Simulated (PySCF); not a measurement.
# [C2H5OSi2]− (SMILES C#C[SiH-]O[SiH3]) at PBE/6-31G(d) (spherical functions)

What is the vertical ionisation energy of [C2H5OSi2]− at PBE/6-31G* (spherical functions)? The job is set up through a Python script.

The calculation is run with PySCF 2.14.0.

**1. Starting point**

[C2H5OSi2]− has 10 atoms, charge -1, and is taken as a singlet. SMILES: `C#C[SiH-]O[SiH3]`. The coordinates come from a GFN2-xTB relaxation. This is one conformer, not always the lowest.

Bond lengths: C1–C2 1.208 Å, C2–Si3 1.872 Å, Si3–O4 1.769 Å, O4–Si5 1.562 Å, C1–H6 1.060 Å, Si3–H7 1.509 Å, Si5–H8 1.477 Å, Si5–H9 1.484 Å, Si5–H10 1.480 Å. Some angles: C1–C2–Si3 165.8°, C2–Si3–O4 101.6°, Si3–O4–Si5 145.5°, C2–C1–H6 176.9°, C2–Si3–H7 97.4°, O4–Si3–H7 97.7°, O4–Si5–H8 116.8°, O4–Si5–H9 108.4°, O4–Si5–H10 109.8°, H8–Si5–H9 106.4°.

**2. The energy at PBE/6-31G(d) (spherical functions)**

Contents of input.py:

```python
# C#C[SiH-]O[SiH3]
from pyscf import gto, dft

mol = gto.M(
    atom='''
C   -2.596380   0.371700   1.034390
C   -1.482140  -0.079250   1.154000
Si   0.265840  -0.479090   1.691090
O    1.211670   0.203450   0.361700
Si   1.397320   0.261490  -1.187770
H   -3.581220   0.732590   0.883350
H    0.285540  -1.917660   1.234980
H    0.541530  -0.631520  -1.994330
H    2.800550  -0.101340  -1.506000
H    1.157280   1.639620  -1.671420
''',
    max_memory=1860,
    basis='6-31g*',
    verbose=3,
    charge=-1,
)

mf = dft.RKS(mol, xc='pbe')
mf.grids.level = 6
mf.conv_tol = 1e-10
mf.kernel()
if not mf.converged:
    mf = mf.newton().run(mf.mo_coeff, mf.mo_occ)

energy = mf.e_tot
print('E = %.10f Eh' % energy)
```

Run with:

```console
$ OMP_NUM_THREADS=1 python input.py
```

The log of the run:

```text
converged SCF energy = -732.886101931598
E = -732.8861019316 Eh
```

Run time: 42 s. Hardware: 1 thread of Arm Neoverse V1, shared host; peak memory 0.46 GiB.

**3. Doublet neutral C2H5OSi2**

Contents of run.py:

```python
from pyscf import gto, dft

molecule = gto.Mole()
molecule.atom = '''
C     -2.596380     0.371700     1.034390
C     -1.482140    -0.079250     1.154000
Si     0.265840    -0.479090     1.691090
O      1.211670     0.203450     0.361700
Si     1.397320     0.261490    -1.187770
H     -3.581220     0.732590     0.883350
H      0.285540    -1.917660     1.234980
H      0.541530    -0.631520    -1.994330
H      2.800550    -0.101340    -1.506000
H      1.157280     1.639620    -1.671420
'''
molecule.verbose = 4
molecule.spin = 1
molecule.basis = '6-31g*'
molecule.charge = 0
molecule.max_memory = 1860
molecule.build()

myscf = dft.UKS(molecule, xc='pbe')
myscf.conv_tol = 1e-10
myscf.grids.level = 6
myscf.kernel()
if not myscf.converged:
    myscf = myscf.newton().run(myscf.mo_coeff, myscf.mo_occ)

energy = myscf.e_tot
print(f'total energy: {energy:.8f} hartree')
```

Run with:

```console
$ OMP_NUM_THREADS=1 python run.py
```

The log of the run:

```text
PySCF version 2.14.0

[... 123 lines left out ...]
converged SCF energy = -732.817213606589  <S^2> = 0.75280851  2S+1 = 2.0028065
total energy: -732.81721361 hartree
```

Run time: 83 s. Hardware: 1 thread of Arm Neoverse V1, shared host; peak memory 0.48 GiB.

**4. What came out**

Level: PBE/6-31G* (spherical functions).

| quantity | value |
| --- | --- |
| singlet [C2H5OSi2]−: total energy | -732.88610 Eh |
| singlet [C2H5OSi2]−: HOMO energy | 1.00 eV |
| singlet [C2H5OSi2]−: LUMO energy | 3.79 eV |
| singlet [C2H5OSi2]−: HOMO–LUMO gap (to an unbound level, set by the basis) | 2.79 eV |
| doublet neutral C2H5OSi2: total energy | -732.81721 Eh |
| doublet neutral C2H5OSi2: dipole moment | 2.13 D |
| doublet neutral C2H5OSi2: HOMO energy (highest over α and β) | -6.02 eV |
| doublet neutral C2H5OSi2: LUMO energy (lowest over α and β) | -4.63 eV |
| doublet neutral C2H5OSi2: ⟨S²⟩ | 0.753 |
| vertical detachment energy (to the doublet neutral) | 1.875 eV |

Removing an electron at fixed nuclei costs 1.87 eV (43 kcal/mol). −ε(HOMO) before ionisation, -1.00 eV, is 2.87 eV below this ionisation energy. The HOMO (singlet [C2H5OSi2]−) lies at positive energy, 1.00 eV, as semi-local functionals often give for anions; only total energies tell whether the electron is bound.
